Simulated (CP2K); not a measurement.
# PBE/TZV2P-MOLOPT-PBE-GTH (core potential) run of C2H7BO (SMILES CCBO)

Aim: the energy change on altering one bond length of C2H7BO at PBE/TZV2P-MOLOPT-PBE-GTH (core potential), from 2 runs. 

The results are computed with CP2K 2026.2.

### 1 The molecule

C2H7BO has 11 atoms, charge 0, and is taken as a singlet. As SMILES, `CCBO`. The shape is that of a PBE0-D4/def2-TZVP optimisation. This is one conformer, not always the lowest.

Bond lengths: C1–C2 1.528 Å, C2–B3 1.569 Å, B3–O4 1.355 Å, C1–H5 1.093 Å, C1–H6 1.092 Å, C1–H7 1.093 Å, C2–H8 1.098 Å, C2–H9 1.101 Å, B3–H10 1.202 Å, O4–H11 0.962 Å. Some angles: C1–C2–B3 114.3°, C2–B3–O4 123.5°, C1–C2–H8 110.4°, C1–C2–H9 108.7°, B3–C2–H8 111.8°, B3–C2–H9 105.8°, C2–C1–H5 111.4°, C2–C1–H6 111.9°, C2–C1–H7 111.0°, C2–B3–H10 121.4°.

### 2 The energy at PBE/TZV2P-MOLOPT-PBE-GTH (core potential)

The input, molecule.xyz:

```xyz
11

C     -0.556200     1.314000     0.194100
C     -0.148100    -0.126400     0.498700
B      0.844200    -0.749700    -0.545000
O      0.775200    -2.034600    -0.968200
H     -1.123600     1.378600    -0.737900
H     -1.178100     1.737200     0.986300
H      0.322300     1.954000     0.082400
H     -1.037300    -0.754700     0.640300
H      0.380300    -0.147700     1.464300
H      1.748300    -0.108300    -1.010000
H      0.038500    -2.519500    -0.584400
```

The input, calc.inp:

```
&GLOBAL
  PROJECT_NAME calc
  RUN_TYPE ENERGY
  PRINT_LEVEL MEDIUM
&END GLOBAL

&FORCE_EVAL
  METHOD QUICKSTEP
  &DFT
    BASIS_SET_FILE_NAME BASIS_MOLOPT_UZH
    POTENTIAL_FILE_NAME POTENTIAL_UZH
    CHARGE 0
    MULTIPLICITY 1
    &QS
      METHOD GPW
      EPS_DEFAULT 1.0E-10
    &END QS
    &MGRID
      CUTOFF 400
      REL_CUTOFF 50
      NGRIDS 4
    &END MGRID
    &POISSON
      PERIODIC NONE
      POISSON_SOLVER MULTIPOLE
    &END POISSON
    ! SCF settings
    &SCF
      SCF_GUESS ATOMIC
      EPS_SCF 1.0E-06
      MAX_SCF 30
      &OT ON
        MINIMIZER CG
        PRECONDITIONER FULL_ALL
      &END OT
      &OUTER_SCF
        EPS_SCF 1.0E-06
        MAX_SCF 8
      &END OUTER_SCF
    &END SCF
    ! functional
    &XC
      &XC_FUNCTIONAL PBE
      &END XC_FUNCTIONAL
    &END XC
    ! extra output
    &PRINT
      &MOMENTS
        PERIODIC F
        REFERENCE COM
        MAX_MOMENT 1
      &END MOMENTS
      &MO_CUBES
        NLUMO 5
        NHOMO -1
        WRITE_CUBE F
      &END MO_CUBES
      &HIRSHFELD OFF
      &END HIRSHFELD
    &END PRINT
  &END DFT
  &SUBSYS
    &CELL
      ABC [angstrom] 9.9 11.5 9.5
      PERIODIC NONE
    &END CELL
    &TOPOLOGY
      COORD_FILE_NAME molecule.xyz
      COORD_FILE_FORMAT XYZ
      &CENTER_COORDINATES
      &END CENTER_COORDINATES
    &END TOPOLOGY
    &KIND C
      BASIS_SET TZV2P-MOLOPT-PBE-GTH-q4
      POTENTIAL GTH-PBE-q4
    &END KIND
    &KIND B
      BASIS_SET TZV2P-MOLOPT-PBE-GTH-q3
      POTENTIAL GTH-PBE-q3
    &END KIND
    &KIND O
      BASIS_SET TZV2P-MOLOPT-PBE-GTH-q6
      POTENTIAL GTH-PBE-q6
    &END KIND
    &KIND H
      BASIS_SET TZV2P-MOLOPT-PBE-GTH-q1
      POTENTIAL GTH-PBE-q1
    &END KIND
  &END SUBSYS
&END FORCE_EVAL
```

On the command line:

```
$ OMP_NUM_THREADS=1 cp2k.psmp -i calc.inp > calc.out 2>&1
```

Standard output:

```text
CP2K| version string:                                       CP2K version 2026.2
[...]
 GLOBAL| Method name                                                        CP2K
[...]
 GLOBAL| Run type                                                         ENERGY
[...]
 DFT| Spin restricted Kohn-Sham (RKS) calculation                            RKS
 DFT| Multiplicity                                                             1
[...]
 DFT| Charge                                                                   0
[...]
 FUNCTIONAL| PBE:
 QS| Method:                                                                 GPW
[...]
 QS| Density cutoff [a.u.]:                                                200.0
[...]
 QS| Relative density cutoff [a.u.]:                                        25.0
[...]
                             - Atoms:                                         11
[...]
                             - Spherical basis functions:                    214
[...]
 Number of electrons:                                                         24
[...]
     1 OT CG       0.15E+00    1.3     0.11954107       -31.5515370268 -3.16E+01
[...]
    23 OT CG       0.76E-01    1.4     0.00000051       -34.4336733052 -1.19E-10
  *** SCF run converged in    23 steps ***
[...]
  Overlap energy of the core charge distribution:               0.00000388101871
  Self energy of the core charge distribution:                -84.10362534091473
  Core Hamiltonian energy:                                     25.89580147111628
  Hartree energy:                                              34.39035623211093
  Exchange-correlation energy:                                -10.61620954856405
  Total energy:                                               -34.43367330523287
[...]
                     Mulliken Population Analysis
 #  Atom  Element  Kind  Atomic population                           Net charge
       1     C        1          3.796590                              0.203410
       2     C        1          3.746851                              0.253149
       3     B        2          2.611839                              0.388161
       4     O        3          6.361276                             -0.361276
       5     H        4          1.075236                             -0.075236
       6     H        4          1.069523                             -0.069523
       7     H        4          1.088941                             -0.088941
       8     H        4          1.159682                             -0.159682
       9     H        4          1.097771                             -0.097771
      10     H        4          1.044089                             -0.044089
      11     H        4          0.948201                              0.051799
 # Total charge                             24.000000                 -0.000000
[...]
  Dipole moment [Debye]
    X= -0.1441424E+01 Y= -0.2662564E+00 Z=  0.1095168E+01  Total=      1.8297511
[...]
 HOMO - LUMO gap [eV] :    6.021754
 ENERGY| Total FORCE_EVAL ( QS ) energy [hartree]            -34.433673305232873
[...]
```

Wall time 55 s (1 thread of Arm Neoverse V1, shared host); peak memory 0.84 GiB.

### 3 The distorted shape at the same level

The input, gas.inp:

```
&GLOBAL
 PROJECT gas
 RUN_TYPE ENERGY
 PRINT_LEVEL MEDIUM
&END

&FORCE_EVAL
 METHOD QS
 &DFT
  BASIS_SET_FILE_NAME BASIS_MOLOPT_UZH
  POTENTIAL_FILE_NAME POTENTIAL_UZH
  &QS
   METHOD GPW
   EPS_DEFAULT 1.0E-10
  &END
  &MGRID
   CUTOFF 400
   REL_CUTOFF 50
   NGRIDS 4
  &END
  &POISSON
   PERIODIC NONE
   POISSON_SOLVER MULTIPOLE
  &END
  &SCF
   SCF_GUESS ATOMIC
   EPS_SCF 1.0E-06
   MAX_SCF 40
   &OT
    MINIMIZER DIIS
    PRECONDITIONER FULL_SINGLE_INVERSE
   &END
   &OUTER_SCF
    EPS_SCF 1.0E-06
    MAX_SCF 8
   &END
  &END
  &XC
   &XC_FUNCTIONAL PBE
   &END
  &END
  &PRINT
   &MOMENTS
    PERIODIC F
    REFERENCE COM
    MAX_MOMENT 1
   &END
   &MO_CUBES
    NLUMO 1
    NHOMO -1
    WRITE_CUBE F
   &END
   &HIRSHFELD OFF
   &END
  &END
 &END
 &SUBSYS
  &CELL
   ABC 9.9 11.7 9.5
   PERIODIC NONE
  &END
  &COORD
   UNIT bohr
   C     -1.5490746     2.1202935     0.4301168
   C     -0.7778774    -0.6016680     1.0057274
   B      1.0972978    -1.7795343    -0.9665798
   O      0.9669067    -4.2076434    -1.7663119
   H     -2.6213052     2.2423698    -1.3311080
   H     -2.7242953     2.9200256     1.9271578
   H      0.6090587     3.6925248     0.1557134
   H     -2.4582219    -1.7889829     1.2733126
   H      0.2206539    -0.6419192     2.8304469
   H      2.8057992    -0.5674640    -1.8453024
   H     -0.4252545    -5.1239716    -1.0410350
  &END
  &TOPOLOGY
   &CENTER_COORDINATES
   &END
  &END
  &KIND C
   BASIS_SET TZV2P-MOLOPT-PBE-GTH-q4
   POTENTIAL GTH-PBE-q4
  &END
  &KIND B
   BASIS_SET TZV2P-MOLOPT-PBE-GTH-q3
   POTENTIAL GTH-PBE-q3
  &END
  &KIND O
   BASIS_SET TZV2P-MOLOPT-PBE-GTH-q6
   POTENTIAL GTH-PBE-q6
  &END
  &KIND H
   BASIS_SET TZV2P-MOLOPT-PBE-GTH-q1
   POTENTIAL GTH-PBE-q1
  &END
 &END
&END
```

On the command line:

```
$ OMP_NUM_THREADS=1 cp2k.psmp -i gas.inp > gas.out 2>&1
```

Standard output:

```text
CP2K| version string:                                       CP2K version 2026.2
[...]
 GLOBAL| Method name                                                        CP2K
[...]
 GLOBAL| Run type                                                         ENERGY
[...]
 DFT| Spin restricted Kohn-Sham (RKS) calculation                            RKS
 DFT| Multiplicity                                                             1
[...]
 DFT| Charge                                                                   0
[...]
 FUNCTIONAL| PBE:
 QS| Method:                                                                 GPW
[...]
 QS| Density cutoff [a.u.]:                                                200.0
[...]
 QS| Relative density cutoff [a.u.]:                                        25.0
[...]
                             - Atoms:                                         11
[...]
                             - Spherical basis functions:                    214
[...]
 Number of electrons:                                                         24
[...]
     1 OT DIIS     0.80E-01    1.3     0.10298990       -31.6966622773 -3.17E+01
[...]
    33 OT DIIS     0.80E-01    1.4     0.00000097       -34.3995162194 -3.30E-10
  *** SCF run converged in    33 steps ***
[...]
  Overlap energy of the core charge distribution:               0.00000358144866
  Self energy of the core charge distribution:                -84.10362534091473
  Core Hamiltonian energy:                                     25.65808628752202
  Hartree energy:                                              34.57266358678105
  Exchange-correlation energy:                                -10.52664433428368
  Total energy:                                               -34.39951621944668
[...]
                     Mulliken Population Analysis
 #  Atom  Element  Kind  Atomic population                           Net charge
       1     C        1          3.819952                              0.180048
       2     C        1          3.793183                              0.206817
       3     B        2          2.612253                              0.387747
       4     O        3          6.360790                             -0.360790
       5     H        4          1.066055                             -0.066055
       6     H        4          1.058692                             -0.058692
       7     H        4          1.053189                             -0.053189
       8     H        4          1.154942                             -0.154942
       9     H        4          1.088282                             -0.088282
      10     H        4          1.041796                             -0.041796
      11     H        4          0.950867                              0.049133
 # Total charge                             24.000000                 -0.000000
[...]
  Dipole moment [Debye]
    X= -0.1646010E+01 Y= -0.5375973E+00 Z=  0.1131697E+01  Total=      2.0685983
[...]
 HOMO - LUMO gap [eV] :    6.045016
 ENERGY| Total FORCE_EVAL ( QS ) energy [hartree]            -34.399516219446681
[...]
```

It took 49 s on 1 thread of Arm Neoverse V1, shared host; peak memory 0.84 GiB.

### 4 Outcome

Level: PBE/TZV2P-MOLOPT-PBE-GTH (core potential).

```
                                                         quantity         value
                                        first shape: total energy  -34.43367 Eh
                                       first shape: dipole moment        1.83 D
                                         first shape: HOMO energy      -6.84 eV
                                         first shape: LUMO energy      -0.82 eV
                                       first shape: HOMO–LUMO gap       6.02 eV
                                    distorted shape: total energy  -34.39952 Eh
                                   distorted shape: dipole moment        2.07 D
                                     distorted shape: HOMO energy      -6.90 eV
                                     distorted shape: LUMO energy      -0.85 eV
                                   distorted shape: HOMO–LUMO gap       6.05 eV
energy change with the C1–H7 bond stretched from 1.093 to 1.420 Å      0.929 eV
```

**Reading.** With the C1–H7 bond stretched from 1.093 to 1.420 Å the energy rises by 0.93 eV (21.4 kcal/mol). The first shape isn't relaxed at this level, so the change isn't measured from a minimum.
